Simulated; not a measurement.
# RuS2: the cost of one run

Method: DFT PBE+D3(BJ), scalar-relativistic, plane waves, PAW.

## Step 1: The starting structure

The structure is hexagonal, space group P-6m2 (No. 187). Conventional cell: a = 3.242 Å, b = 3.242 Å, c = 32.000 Å, α = 90.00°, β = 90.00°, γ = 120.00°. Ru (site symmetry -6m2) is surrounded by 6 S at 2.41 Å. S (site symmetry 3m) is surrounded by 3 Ru at 2.41 Å.

Coordinates:

```
Ru S
1.0
     3.24233    0.00000    0.00000
    -1.62116    2.80794    0.00000
     0.00000    0.00000   32.00000
Ru S
1 2
Direct
  0.00000 0.00000 0.50000
  0.33333 0.66667 0.54756
  0.33333 0.66667 0.45244
```

## Step 6: The grid

Atoms count from 1 in the order of the input.

The upper layer of a bilayer is slid over the lower one; relaxed at each slide: nothing; the origin of the map has S6 above S2; the distance between the facing planes is held at 3.69 Å.

First coordinate, slide of the upper layer along the first cell vector, from S6 above S2: 6 values from 0.000 to 0.833, periodic. Second coordinate, slide of the upper layer along the second cell vector, from S6 above S2: 6 values from 0.000 to 0.833, periodic.

Nothing else is relaxed. Points are written as (first, second).

The two vectors of the plane (Å): (3.303, 0.000, 0.000); (-1.652, 2.861, 0.000).

(The set-up runs are not shown.)

## Step 7: Grid point (0/6, 0/6) of the map's two axes

Contents of input.yaml:

```yaml
crystal:
  lattice:
    - [3.3031821959, 0.0, 0.0]
    - [-1.651591098, 2.860639695, 0.0]
    - [0.0, 0.0, 23.1171320823]
  atoms:
    - { symbol: Ru, position: [0.0, 0.0, 0.2554072451] }
    - { symbol: S, position: [0.3333333333, 0.6666666667, 0.3161536654] }
    - { symbol: S, position: [0.3333333333, 0.6666666667, 0.1946608249] }
    - { symbol: Ru, position: [0.0, 0.0, 0.536521962] }
    - { symbol: S, position: [0.3333333333, 0.6666666667, 0.5972683823] }
    - { symbol: S, position: [0.3333333333, 0.6666666667, 0.4757755418] }
basis:
  ecutwfc: 420
kpoints:
  mp_grid: { grid: [12, 12, 1] }
hamiltonian:
  xc: pbe
  dispersion: d3bj
scf:
  occupations: { method: gaussian, width: 0.1 }
output:
  forces: true
  eigenvalues: true
efield:
  axis: 3
  dipole_correction: true
  ramp_width: 0.04
```

Command:

```bash
$ dft run input.yaml --threads 1 --pin off --max-ram 3072MiB --backend cpu --events-out ev --progress --plain --runs-dir out
```

What time and memory should one allow on 1 thread of Intel Xeon 6975P-C (Granite Rapids), shared host?

About 6.1 s, with a peak of 0.44 GiB.
